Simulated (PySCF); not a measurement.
# Ge (triplet): the SCF solver's settings

Aim: find out which solver settings change the answer for Ge (triplet).

Program: PySCF 2.14.0. Level of theory: method and basis as typed in the scripts. These are calculated values, not measurements.

2 further runs of the same task are left out: 2 that didn't finish.

## Step 1: The atom

Ge (triplet): 1 atom, charge 0, spin multiplicity 3.

## Step 2: The base run

Contents of input.py:

```python
from pyscf import gto, scf, cc

mol = gto.M(
    atom='Ge 0 0 0',
    basis='def2-svpd',
    charge=0,
    spin=2,
    verbose=3,
)
mf = scf.UHF(mol)
mf.kernel()
mycc = cc.CCSD(mf, frozen=9)
mycc.kernel()
mycc.ccsd_t()
mf.dip_moment()
print('orbital energies (hartree):', [e[max(0, n-3):n+3].round(4) for e, n in zip(mf.mo_energy, mol.nelec)])
```

Command:

```bash
$ python input.py
```

The log of this run is left out.

In short: E(SCF) = -2075.058517 Eh, E(CCSD) − E(SCF) = -0.17907 Eh, (T) = -0.00465 Eh, ⟨S²⟩ = 2.011.

The triplet is typed in the script; nothing here shows that it is the ground state.

## Step 3: Point-group symmetry on

Edit 1 changes point-group symmetry: off → on.

input.py, as its differences from that of step 2:

```diff
@@ -7,2 +7,3 @@
     spin=2,
+    symmetry=True,
     verbose=3,
```

Command:

```bash
$ python input.py
```

What it wrote:

```text
converged SCF energy = -2075.05515838193  <S^2> = 2.0007346  2S+1 = 3.0004897
E(UCCSD) = -2075.237476418047  E_corr = -0.1823180361202166
UCCSD(T) correction = -0.0047338972111124
Dipole moment(X, Y, Z, Debye):  0.00000,  0.00000,  0.00000
orbital energies (hartree): [array([-0.6252, -0.2869, -0.2869, -0.0068,  0.0806,  0.174 ]), array([-1.6276, -1.6242, -0.4743,  0.0314,  0.0685,  0.0685])]
```

Wall time 2 s (1 thread, shared host).

Result: E(SCF) = -2075.055158 Eh (+0.0914 eV from the base), E(CCSD) − E(SCF) = -0.18232 Eh, (T) = -0.00473 Eh, ⟨S²⟩ = 2.001.

## Step 4: DIIS space 2

Edit 2 changes DIIS space: default → 2.

input.py, as its differences from that of step 2:

```diff
@@ -10,2 +10,3 @@
 mf = scf.UHF(mol)
+mf.diis_space = 2
 mf.kernel()
```

Command:

```bash
$ python input.py
```

What it wrote:

```text
WARN: HOMO -0.0508715350192522 >= LUMO -0.0508715350192562

converged SCF energy = -2075.05851664359  <S^2> = 2.0110742  2S+1 = 3.0073737
E(UCCSD) = -2075.237584344945  E_corr = -0.1790677013534732
UCCSD(T) correction = -0.0046494782941832
Dipole moment(X, Y, Z, Debye):  0.00000, -0.00000,  0.00000
orbital energies (hartree): [array([-6.271e-01, -2.902e-01, -2.902e-01, -4.000e-04,  8.060e-02,
        1.735e-01]), array([-1.6234, -1.6234, -0.4753,  0.0258,  0.0715,  0.0715])]
```

Run time: 2 s. Hardware: 1 thread, shared host.

Outcome: E(SCF) = -2075.058517 Eh (no change), E(CCSD) − E(SCF) = -0.17907 Eh, (T) = -0.00465 Eh, ⟨S²⟩ = 2.011.

## Step 5: Second-order solver on

Edit 3 changes second-order solver: off → on.

input.py, as its differences from that of step 2:

```diff
@@ -10,2 +10,3 @@
 mf = scf.UHF(mol)
+mf = mf.newton()
 mf.kernel()
```

Command:

```bash
$ python input.py
```

What it wrote:

```text
WARN: HOMO -0.0508715350192522 >= LUMO -0.0508715350192562

converged SCF energy = -2075.05851664352  <S^2> = 2.0110738  2S+1 = 3.0073735
E(UCCSD) = -2075.237584325138  E_corr = -0.1790676816188529
UCCSD(T) correction = -0.00464950158123794
Dipole moment(X, Y, Z, Debye):  0.00000,  0.00000, -0.00000
orbital energies (hartree): [array([-6.271e-01, -2.902e-01, -2.902e-01, -4.000e-04,  8.060e-02,
        1.735e-01]), array([-1.6234, -1.6234, -0.4753,  0.0258,  0.0715,  0.0715])]
```

Run time: 2.2 s. Hardware: 1 thread, shared host.

Result: E(SCF) = -2075.058517 Eh (no change), E(CCSD) − E(SCF) = -0.17907 Eh, (T) = -0.00465 Eh, ⟨S²⟩ = 2.011.

## Step 6: DIIS space 12

Edit 4 changes DIIS space: default → 12.

input.py, as its differences from that of step 2:

```diff
@@ -10,2 +10,3 @@
 mf = scf.UHF(mol)
+mf.diis_space = 12
 mf.kernel()
```

Command:

```bash
$ python input.py
```

What it wrote:

```text
WARN: HOMO -0.0508715350192522 >= LUMO -0.0508715350192562

converged SCF energy = -2075.0585166436  <S^2> = 2.0110746  2S+1 = 3.007374
E(UCCSD) = -2075.237584324658  E_corr = -0.1790676810543474
UCCSD(T) correction = -0.00464950007103542
Dipole moment(X, Y, Z, Debye):  0.00000, -0.00000, -0.00000
orbital energies (hartree): [array([-6.271e-01, -2.902e-01, -2.902e-01, -4.000e-04,  8.060e-02,
        1.735e-01]), array([-1.6234, -1.6234, -0.4753,  0.0258,  0.0715,  0.0715])]
```

Run time: 2 s. Hardware: 1 thread, shared host.

This run: E(SCF) = -2075.058517 Eh (no change), E(CCSD) − E(SCF) = -0.17907 Eh, (T) = -0.00465 Eh, ⟨S²⟩ = 2.011.

## Step 7: All runs together

```csv
run,E(SCF) (hartree),from base (eV),"gap, α spin (eV)",after the SCF
base,-2075.058517,0,7.89,"CCSD(T) correlation -4.999 eV, core frozen"
point-group symmetry on,-2075.055158,+0.0914,7.62,"CCSD(T) correlation -5.090 eV, core frozen"
DIIS space 2,-2075.058517,0.0000,7.89,"CCSD(T) correlation -4.999 eV, core frozen"
second-order solver on,-2075.058517,0.0000,7.89,"CCSD(T) correlation -4.999 eV, core frozen"
DIIS space 12,-2075.058517,0.0000,7.89,"CCSD(T) correlation -4.999 eV, core frozen"
```

Wall time on 1 thread, shared host, start-up included: base 1.9 s; point-group symmetry on 2 s; DIIS space 2 2 s; second-order solver on 2.2 s; DIIS space 12 2 s.

In words: The SCF energy stays the same, to the digits that matter, with DIIS space 2 or second-order solver on or DIIS space 12. 
